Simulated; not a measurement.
# One shape, several levels: doublet SnO−

Aim: a comparison of 6 runs (U-wB97M-V/STO-3G, UBHLYP/STO-3G, UCAM-B3LYP/STO-3G, UPBE0/STO-3G, UCCSDT/STO-3G, UCCSDTQ/STO-3G) of doublet SnO−. 

The results are computed with an electronic-structure code.

53 further runs of the same task are left out: 19 that didn't finish, 34 set aside as unsound or not needed.

## (1) The structure to begin with

SnO− has 2 atoms, charge -1, and is taken as a doublet. SMILES of the parent species: `[O]=[Sn]`. The coordinates come from a PBE0-D4/def2-TZVP relaxation. That shape belongs to the parent species and isn't relaxed for this state.

Bond lengths: O1–Sn2 1.818 Å.

## (2) The energy at U-wB97M-V/STO-3G (run 1)

Contents of job.yaml:

```yaml
basis:
  gaussian:
    orbitals: STO-3G
crystal:
  periodic: [false, false, false]
  atoms:
    - symbol: O
      position_ang: [-0.000000, 0.000000, -0.007080]
    - symbol: Sn
      position_ang: [0.000000, -0.000000, 1.810660]
total_charge: -1
magnetization:
  spin_polarized: true
  initial_magnetization: 1
hamiltonian:
  xc: {name: wB97M-V}
accuracy: high
```

Run with:

```sh
$ dft run job.yaml --threads 1 --pin off --max-ram 3480MiB --events-out events.jsonl --progress --plain --runs-dir runs
```

What it wrote:

```text
Warning: RAYON_NUM_THREADS=1 ignored (pool sized by the plan → 1); use --threads N
Functional definition: wB97M-V
  name "wB97M-V"
  parameter omega = 0.3/bohr
  parameter cx = 0.15
  parameter cx01 = 1.007
  parameter cx10 = 0.259
  parameter css00 = 0.443
  parameter css04 = -1.437
  parameter css10 = -4.535
  parameter css20 = -3.390
  parameter css43 = 4.278
  parameter cos00 = 1.000
  parameter cos10 = 1.358
  parameter cos20 = 2.924
  parameter cos21 = -8.812
  parameter cos60 = -1.390
  parameter cos61 = 9.142
  parameter b = 6.0
  parameter c = 0.01
  gx(w, u) = 1 - cx + cx01*u + cx10*w
  gss(w, u) = css00 + css04*u^4 + css10*w + css20*w^2 + css43*w^4*u^3
  gos(w, u) = cos00 + cos10*w + (cos20 + cos21*u)*w^2 + (cos60 + cos61*u)*w^6
  exchange = spin_sum(e_x_unif_sr(omega)*gx(b97_w, b97_u_x)) + cx*exact_x_sr(omega) + exact_x_lr(omega)
  correlation = spin_sum(e_c_pw_mod_same_spin*gss(b97_w, b97_u_same))
      + integral(e_c_pw_mod_opposite_spin*gos(b97_w_opposite, b97_u_opposite)) + vv10(b, c)
568 factors; integrals over basis functions are off by at most 5.0e-9 eV
117 factors; integrals over basis functions are off by at most 7.4e-10 eV
mean field evaluation 1: about -164333.1339 eV, gradient 3.3e1 eV
mean field evaluation 2: about -164330.4399 eV, gradient 2.9e1 eV
mean field evaluation 4: about -164339.5471 eV, gradient 6.2e-1 eV
mean field evaluation 8: about -164339.5433 eV, gradient 6.5e-2 eV
mean field evaluation 16: about -164339.5438 eV, gradient 6.4e-5 eV
mean field evaluation 32: about -164339.5438 eV, gradient 4.0e-8 eV
mean field -164339.54380397 eV, -6039.3668414522 hartree, gradient 4.0e-8 eV, S^2 0.751280; 2 other end points of the search recorded, 0 dependent functions left out
reference -164339.54380579 eV, -6039.3668415190 hartree; 30, 29 occupied and 2, 3 virtual orbitals, 568 factors
Total energy: -164339.54380579 eV, -6039.3668415190 hartree
```

It took 20 s on 1 thread of Arm Neoverse V2, shared host; peak memory 0.43 GiB.

## (3) The energy at UBHLYP/STO-3G (run 2)

Contents of molecule.yaml:

```yaml
crystal:
  periodic: [false, false, false]
  atoms:
    - symbol: O
      position_ang: [-0.000000, 0.000000, -0.007080]
    - symbol: Sn
      position_ang: [0.000000, -0.000000, 1.810660]
basis:
  gaussian:
    orbitals: STO-3G
total_charge: -1
magnetization:
  spin_polarized: true
  initial_magnetization: 1
hamiltonian:
  xc: {name: BHLYP}
accuracy: high
```

Run with:

```sh
$ dft run molecule.yaml --threads 1 --pin off --max-ram 3480MiB --events-out events.jsonl --progress --plain --runs-dir runs
```

What it wrote:

```text
Warning: RAYON_NUM_THREADS=1 ignored (pool sized by the plan → 1); use --threads N
Functional definition: BHLYP
  name "BHLYP"
  parameter a = 0.5
  exchange = (1 - a)*b88_x + a*exact_x
  correlation = lyp_c
568 factors; integrals over basis functions are off by at most 5.0e-9 eV
mean field evaluation 1: about -164333.1893 eV, gradient 3.4e1 eV
mean field evaluation 2: about -164328.3429 eV, gradient 3.0e1 eV
mean field evaluation 4: about -164340.3654 eV, gradient 5.7e-1 eV
mean field evaluation 8: about -164340.3965 eV, gradient 2.5e-1 eV
mean field evaluation 16: about -164340.4059 eV, gradient 2.9e-2 eV
mean field evaluation 32: about -164340.4493 eV, gradient 4.9e-3 eV
mean field -164340.44930703 eV, -6039.4001180758 hartree, gradient 2.6e-8 eV, S^2 1.067926; 6 other end points of the search recorded, 0 dependent functions left out
reference -164340.44932204 eV, -6039.4001186277 hartree; 30, 29 occupied and 2, 3 virtual orbitals, 568 factors
Total energy: -164340.44932204 eV, -6039.4001186277 hartree
```

Wall time 4.8 s (1 thread of Arm Neoverse V2, shared host); peak memory 0.15 GiB.

Runs 3 to 5 aren't shown in full; the table further down has their settings and results.

## (4) A single-point energy at UCCSDTQ/STO-3G (run 6)

Contents of molecule.yaml:

```yaml
basis:
  gaussian:
    orbitals: STO-3G
crystal:
  periodic: [false, false, false]
  atoms:
    - {symbol: O, position_ang: [-0.000000, 0.000000, -0.007080]}
    - {symbol: Sn, position_ang: [0.000000, -0.000000, 1.810660]}
total_charge: -1
magnetization:
  spin_polarized: true
  initial_magnetization: 1
correlation:
  method: ccsdtq
  frozen_orbitals: {O: 1, Sn: 18}
accuracy: high
scf:
  omitted_lower_state_checks: [cluster_reference, increment]
```

Run with:

```sh
$ dft run molecule.yaml --threads 1 --pin off --max-ram 3480MiB --events-out events.jsonl --progress --plain --runs-dir runs
```

What it wrote:

```text
Warning: RAYON_NUM_THREADS=1 ignored (pool sized by the plan → 1); use --threads N
[... 18 lines left out ...]
19 core orbitals not correlated: weight in the atoms' cores, before any rotation towards them, 1.000 or more for the frozen orbitals, at most 0.000 for the correlated occupied ones
[... 47 lines left out ...]
Total energy: -164274.28344538 eV, -6036.9685675091 hartree
Checks for a lower state left out: cluster_reference, increment
```

Run time: 1.7 min. Hardware: 1 thread of Arm Neoverse V2, shared host; peak memory 0.76 GiB.

## (5) The series

```
run              level  frozen core orbitals   energy (Eh)   ⟨S²⟩  wall time
  1   U-wB97M-V/STO-3G                     –  -6039.366842  0.751       20 s
  2      UBHLYP/STO-3G                     –  -6039.400119  1.068      4.8 s
  3  UCAM-B3LYP/STO-3G                     –  -6039.410983  0.751      2.9 s
  4       UPBE0/STO-3G                     –  -6038.916508  0.751      2.6 s
  5      UCCSDT/STO-3G                    19  -6036.969171  1.544      4.5 s
  6     UCCSDTQ/STO-3G                    19  -6036.968568  1.544    1.7 min
```

## (6) Results

| quantity | value |
| --- | --- |
| run 6: total energy | -6036.96857 Eh |
| run 6: correlation energy (19 core orbitals frozen) | -79.6 mEh |
| run 6: ⟨S²⟩ of the reference determinant | 1.544 |
| run 6: T1 diagnostic | 0.088 |

**Reading.** Totals of different functionals can't be ranked against each other. In runs 1, 2, 3, 4, 5, 6 the basis is minimal, so the values are rough. In runs 1, 2, 3, 4, 5, 6 relativity is left out where basis or elements ask for it. Spin contamination of the reference: run 5 ⟨S²⟩ = 1.54, run 6 ⟨S²⟩ = 1.54, run 2 ⟨S²⟩ = 1.07. Where it is this large, the reference is a mixture of spin states, and values that rest on it are in doubt. All runs together took 2.3 min, the longest 1.7 min.
